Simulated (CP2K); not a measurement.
# GFN2-xTB run of C2H4AlCl (SMILES C=[C]([AlH2])Cl)

What is the energy difference between two shapes of C2H4AlCl at GFN2-xTB? 

Program for the calculation: CP2K 2026.2.

1 further run of the same task is left out (set aside as unsound or not needed).

**1. The system as given**

The species is C2H4AlCl (8 atoms), meant as a singlet with charge 0. SMILES: `C=[C]([AlH2])Cl`. Geometry: a rough force-field guess.

Bond lengths: C1–C2 1.277 Å, C2–Al3 1.943 Å, C2–Cl4 1.757 Å, C1–H5 1.147 Å, C1–H6 1.095 Å, Al3–H7 1.616 Å, Al3–H8 1.642 Å. Angles: C1–C2–Al3 119.5°, C1–C2–Cl4 123.8°, Al3–C2–Cl4 116.7°, C2–C1–H5 119.7°, C2–C1–H6 126.0°, C2–Al3–H7 122.0°, C2–Al3–H8 121.2°, H5–C1–H6 114.2°, H7–Al3–H8 116.7°.

**2. Energy and gradient at GFN2-xTB**

mol.inp reads:

```
&GLOBAL
  PROJECT mol
  RUN_TYPE ENERGY_FORCE
  PRINT_LEVEL MEDIUM
&END GLOBAL

&FORCE_EVAL
  METHOD QUICKSTEP
  &DFT
    ! Quickstep
    &QS
      METHOD XTB
      EPS_DEFAULT 1.0E-10
      &XTB
        GFN_TYPE TBLITE
        &TBLITE
          METHOD GFN2
        &END TBLITE
        CHECK_ATOMIC_CHARGES F
      &END XTB
    &END QS
    ! cluster boundary conditions
    &POISSON
      PERIODIC NONE
      POISSON_SOLVER ANALYTIC
    &END POISSON
    &SCF
      SCF_GUESS ATOMIC
      EPS_SCF 1.0E-06
      MAX_SCF 150
      ADDED_MOS 8
      &DIAGONALIZATION
        ALGORITHM STANDARD
      &END DIAGONALIZATION
      &MIXING
        METHOD DIRECT_P_MIXING
        ALPHA 0.4
      &END MIXING
    &END SCF
    ! extra output
    &PRINT
      &MOMENTS
        PERIODIC F
        REFERENCE COM
        MAX_MOMENT 1
      &END MOMENTS
      &MO ON
        ENERGIES T
        OCCUPATION_NUMBERS T
        NDIGITS 6
        &EACH
          QS_SCF 0
        &END EACH
        ADD_LAST NUMERIC
      &END MO
      &HIRSHFELD OFF
      &END HIRSHFELD
    &END PRINT
  &END DFT
  ! atoms, cell and kinds
  &SUBSYS
    &CELL
      ABC 14.7 12.2 14.3
      PERIODIC NONE
    &END CELL
    &COORD
      C     -1.248500     0.563100    -0.058300
      C     -0.256100    -0.060100    -0.566900
      Al     1.279600    -0.482700     0.545500
      Cl    -0.174200    -0.560400    -2.248800
      H     -2.149300     0.829600    -0.716600
      H     -1.312100     0.947100     0.964900
      H      1.366700    -0.029000     2.094300
      H      2.586100    -1.264800    -0.070000
    &END COORD
    &TOPOLOGY
      &CENTER_COORDINATES
      &END CENTER_COORDINATES
    &END TOPOLOGY
  &END SUBSYS
  ! extra output
  &PRINT
    &FORCES ON
    &END FORCES
  &END PRINT
&END FORCE_EVAL
```

Run with:

```sh
$ OMP_NUM_THREADS=1 cp2k.psmp -i mol.inp > mol.out 2>&1
```

Standard output:

```text
CP2K| version string:                                       CP2K version 2026.2
[...]
 GLOBAL| Method name                                                        CP2K
[...]
 GLOBAL| Run type                                                   ENERGY_FORCE
[...]
                             - Atoms:                                          8
[...]
                             - Spherical basis functions:                     30
[...]
 Number of electrons:                                                         22
[...]
  *** SCF run converged in    18 steps ***
[...]
  Fermi energy:                                                -0.28417160889001
[...]
 TB_DIPOLE| Moment [Debye]         -0.90533811       0.80265969       1.41825503
 TB_DIPOLE| Derivative [a.u.]       0.00000000       0.00000000       0.00000000
[...]
 ENERGY| Total FORCE_EVAL ( QS ) energy [hartree]            -11.880210713581334
 FORCES| Atomic forces [hartree/bohr]
 FORCES|   Atom     x               y               z               |f|
 FORCES|      1 -8.64792064E-02  4.59919018E-02 -2.94366879E-03   9.79927209E-02
 FORCES|      2  4.88447800E-02 -2.96472381E-02 -2.06623492E-02   6.07593938E-02
 FORCES|      3  3.34969313E-02 -9.59990904E-03  1.27006077E-02   3.70878430E-02
 FORCES|      4 -2.42144233E-03  1.24127304E-03  4.59901898E-03   5.34369884E-03
 FORCES|      5  1.91854876E-02 -4.59780292E-03  2.05007044E-02   2.84517417E-02
 FORCES|      6  5.28952194E-03 -7.65405235E-03 -6.59400915E-03   1.14037063E-02
 FORCES|      7 -4.05070951E-03 -2.87688369E-03 -1.27605676E-02   1.36936771E-02
 FORCES|      8 -1.38653626E-02  7.14271136E-03  5.16026375E-03   1.64284792E-02
 FORCES| Sum    -5.03069808E-17  2.08166817E-17  5.37764278E-17
 FORCES| Total atomic force                                       7.65247067E-17
[...]
```

Wall time 0.3 s (1 thread of Arm Neoverse V1, shared host).

**3. The distorted shape, same level**

qs.inp reads:

```
&GLOBAL
  PROJECT_NAME qs
  RUN_TYPE ENERGY_FORCE
  PRINT_LEVEL MEDIUM
&END

&FORCE_EVAL
  METHOD QUICKSTEP
  &DFT
    CHARGE 0
    MULTIPLICITY 1
    ! Quickstep
    &QS
      METHOD XTB
      EPS_DEFAULT 1.0E-10
      &XTB
        GFN_TYPE TBLITE
        &TBLITE
          METHOD GFN2
        &END
        CHECK_ATOMIC_CHARGES F
      &END
    &END
    &POISSON
      PERIODIC NONE
      POISSON_SOLVER ANALYTIC
    &END
    &SCF
      SCF_GUESS ATOMIC
      EPS_SCF 1.0E-06
      MAX_SCF 150
      ADDED_MOS 8
      &DIAGONALIZATION
        ALGORITHM STANDARD
      &END
      &MIXING
        METHOD DIRECT_P_MIXING
        ALPHA 0.4
      &END
    &END
    ! extra output
    &PRINT
      &MOMENTS
        PERIODIC F
        REFERENCE COM
        MAX_MOMENT 1
      &END
      &MO ON
        ENERGIES T
        OCCUPATION_NUMBERS T
        NDIGITS 6
        &EACH
          QS_SCF 0
        &END
        ADD_LAST NUMERIC
      &END
      &HIRSHFELD OFF
      &END
    &END
  &END
  ! atoms, cell and kinds
  &SUBSYS
    &CELL
      ABC [angstrom] 14.6 12.3 14.3
      PERIODIC NONE
    &END
    &COORD
      C     -1.354542     0.529234    -0.070700
      C     -0.305071    -0.101107    -0.527550
      Al     1.291940    -0.448138     0.571651
      Cl    -0.146161    -0.539149    -2.224285
      H     -2.128358     0.785596    -0.707080
      H     -1.341484     0.918844     0.981014
      H      1.403171    -0.091060     2.092323
      H      2.514625    -1.358837    -0.005937
    &END
    &TOPOLOGY
      &CENTER_COORDINATES
      &END
    &END
  &END
  &PRINT
    &FORCES ON
    &END
  &END
&END
```

Run with:

```sh
$ OMP_NUM_THREADS=1 cp2k.psmp qs.inp > qs.out
```

Standard output:

```text
CP2K| version string:                                       CP2K version 2026.2
[...]
 GLOBAL| Method name                                                        CP2K
[...]
 GLOBAL| Run type                                                   ENERGY_FORCE
[...]
                             - Atoms:                                          8
[...]
                             - Spherical basis functions:                     30
[...]
 Number of electrons:                                                         22
[...]
  *** SCF run converged in    18 steps ***
[...]
  Fermi energy:                                                -0.29209125296437
[...]
 TB_DIPOLE| Moment [Debye]         -0.93021331       1.00122483       1.42562481
 TB_DIPOLE| Derivative [a.u.]       0.00000000       0.00000000       0.00000000
[...]
 ENERGY| Total FORCE_EVAL ( QS ) energy [hartree]            -11.884154785125791
 FORCES| Atomic forces [hartree/bohr]
 FORCES|   Atom     x               y               z               |f|
 FORCES|      1  1.86959969E-03  1.78402765E-02  3.42214357E-02   3.86377734E-02
 FORCES|      2  2.86395775E-02 -9.55573968E-03 -7.19430575E-03   3.10370037E-02
 FORCES|      3  1.99266754E-02 -1.99443822E-02  3.64475314E-03   2.84277154E-02
 FORCES|      4 -2.25681517E-03 -9.04675357E-04  5.62051514E-03   6.12387480E-03
 FORCES|      5 -3.20950397E-02  1.04603563E-02 -1.44705047E-02   3.67274575E-02
 FORCES|      6 -2.63476913E-03 -1.15813515E-02 -1.90680393E-02   2.24646351E-02
 FORCES|      7 -2.96345940E-03  3.18279415E-03 -5.36234353E-03   6.90412908E-03
 FORCES|      8 -1.04857692E-02  1.05027218E-02  2.60848925E-03   1.50686010E-02
 FORCES| Sum     2.65412692E-16  8.84708973E-17  4.90059382E-17
 FORCES| Total atomic force                                       2.84029186E-16
[...]
```

It took 0.3 s on 1 thread of Arm Neoverse V1, shared host.

**4. Summary of results**

Level: GFN2-xTB.

| quantity | value |
| --- | --- |
| first shape: total energy | -11.88021 Eh |
| first shape: dipole moment (from atomic charges alone) | 1.86 D |
| first shape: HOMO energy | -10.75 eV |
| first shape: LUMO energy | -6.84 eV |
| first shape: HOMO–LUMO gap | 3.92 eV |
| first shape: largest force on an atom | 5.039 eV/Å |
| distorted shape: total energy | -11.88415 Eh |
| distorted shape: dipole moment (from atomic charges alone) | 1.97 D |
| distorted shape: HOMO energy | -10.78 eV |
| distorted shape: LUMO energy | -7.05 eV |
| distorted shape: HOMO–LUMO gap | 3.73 eV |
| distorted shape: largest force on an atom | 1.987 eV/Å |
| energy change with the atoms displaced | -0.107 eV |

In words: With the atoms displaced the energy falls by 0.11 eV (10.4 kJ/mol). The first shape isn't relaxed at this level, so the change isn't measured from a minimum. The largest force (first shape) is 5.04 eV/Å: the shape isn't a stationary point for this species at this level. The dipole (first shape) comes from point charges on the atoms alone, without atomic dipoles, so it is partial. The dipole (distorted shape) comes from point charges on the atoms alone, without atomic dipoles, so it is partial.
